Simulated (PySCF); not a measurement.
# BCl3 (boron trichloride) at 6 levels

Wanted: a comparison of 6 runs (HF/STO-3G, HF/3-21G, B3LYP/6-311+G**, M06-2X/6-311+G**, TPSS/6-311+G**, r2SCAN/6-311+G**) of BCl3 (boron trichloride). 

Program for the calculation: PySCF 2.14.0.

1 further run of the same task is left out (set aside as unsound or not needed).

### 1 Starting point

BCl3 has 4 atoms, charge 0, and is taken as a singlet. SMILES: `ClB(Cl)Cl`. The shape is that of a PBE0-D4/def2-TZVP optimisation.

Bond lengths: Cl1–B2 1.737 Å, B2–Cl3 1.737 Å, B2–Cl4 1.737 Å. Angles: Cl1–B2–Cl3 120.0°, Cl1–B2–Cl4 120.0°, Cl3–B2–Cl4 120.0°.

### 2 The energy at HF/STO-3G (run 1)

geometry.xyz reads:

```xyz
4
BCl3
Cl    -0.257920     0.516440     1.638340
B      0.000000     0.000000    -0.000010
Cl     0.942010    -1.423060    -0.324000
Cl    -0.684100     0.906610    -1.314320
```

calc.py reads:

```python
from pyscf import gto

mol = gto.M(
    atom='geometry.xyz',
    spin=0,
    verbose=3,
    max_memory=1860,
    basis='sto-3g',
)

mf = mol.RHF()
mf.conv_tol = 1e-10
mf.kernel()
if not mf.converged:
    mf = mf.newton().run(mf.mo_coeff, mf.mo_occ)

energy = mf.e_tot
print('Final energy', energy)
```

Command:

```console
OMP_NUM_THREADS=1 python calc.py
```

What it wrote:

```text
converged SCF energy = -1388.22780125728
Final energy -1388.2278012572751
```

Run time: 0.62 s. Hardware: 1 thread of Arm Neoverse V2, shared host; peak memory 0.12 GiB.

### 3 The energy at HF/3-21G (run 2)

run.py reads:

```python
from pyscf import gto, scf

system = gto.M(
    atom='''
Cl  -0.257920   0.516440   1.638340
B    0.000000   0.000000  -0.000010
Cl   0.942010  -1.423060  -0.324000
Cl  -0.684100   0.906610  -1.314320
''',
    verbose=4,
    basis='3-21g',
    max_memory=1860,
)

mf = scf.RHF(system)
mf.conv_tol = 1e-10
mf.kernel()
if not mf.converged:
    mf = mf.newton().run(mf.mo_coeff, mf.mo_occ)

e_tot = mf.e_tot
print('E = %.10f Eh' % e_tot)
```

Command:

```console
OMP_NUM_THREADS=1 python run.py
```

What it wrote:

```text
PySCF version 2.14.0

[... 56 lines left out ...]
converged SCF energy = -1396.53128340746
E = -1396.5312834075 Eh
```

Wall time 0.56 s (1 thread of Arm Neoverse V2, shared host); peak memory 0.1 GiB.

Runs 3 to 5 aren't shown in full; the table further down has their settings and results.

### 4 A single-point energy at r2SCAN/6-311+G(d,p) (run 6)

run.py reads:

```python
from pyscf import gto, dft

mol = gto.M(
    atom='''
Cl  -0.257920   0.516440   1.638340
B    0.000000   0.000000  -0.000010
Cl   0.942010  -1.423060  -0.324000
Cl  -0.684100   0.906610  -1.314320
''',
    max_memory=1860,
    charge=0,
    verbose=3,
    basis='6-311+g**',
)

mf = dft.RKS(mol)
mf.xc = 'r2scan'
mf.conv_tol = 1e-10
mf.grids.level = 5
mf.kernel()
if not mf.converged:
    mf = mf.newton().run(mf.mo_coeff, mf.mo_occ)

e_final = mf.e_tot
print('E = %.10f Eh' % e_final)
```

Command:

```console
OMP_NUM_THREADS=1 python run.py
```

What it wrote:

```text
converged SCF energy = -1405.50390504768
E = -1405.5039050477 Eh
```

Run time: 26 s. Hardware: 1 thread of Arm Neoverse V2, shared host; peak memory 0.62 GiB.

### 5 All runs side by side

| run | level | integration grid | energy (Eh) | dipole moment (D) | HOMO energy (eV) | LUMO energy (eV) | wall time |
| --- | --- | --- | --- | --- | --- | --- | --- |
| 1 | HF/STO-3G | – | -1388.227801 | 0.00 | -11.66 | 4.33 | 0.62 s |
| 2 | HF/3-21G | – | -1396.531283 | 0.00 | -12.92 | 1.56 | 0.56 s |
| 3 | B3LYP/6-311+G** | 5 | -1405.656929 | 0.00 | -8.88 | -1.95 | 14 s |
| 4 | M06-2X/6-311+G** | 5 | -1405.561697 | 0.00 | -10.53 | -0.93 | 29 s |
| 5 | TPSS/6-311+G** | 5 | -1405.677823 | 0.00 | -7.85 | -2.55 | 26 s |
| 6 | r2SCAN/6-311+G** | 5 | -1405.503905 | 0.00 | -8.09 | -2.38 | 26 s |

### 6 Results

| quantity | value |
| --- | --- |
| run 6: total energy | -1405.50391 Eh |
| run 6: dipole moment | 0.00 D |
| run 6: HOMO energy | -8.09 eV |
| run 6: LUMO energy | -2.38 eV |
| run 6: HOMO–LUMO gap | 5.71 eV |

The HOMO–LUMO gap runs from 5.30 eV (TPSS/6-311+G**) to 15.99 eV (HF/STO-3G). The two ends differ in method and basis. Totals of different functionals can't be ranked against each other. In run 1 the basis is minimal, so the values are rough. All runs together took 96 s, the longest 29 s.
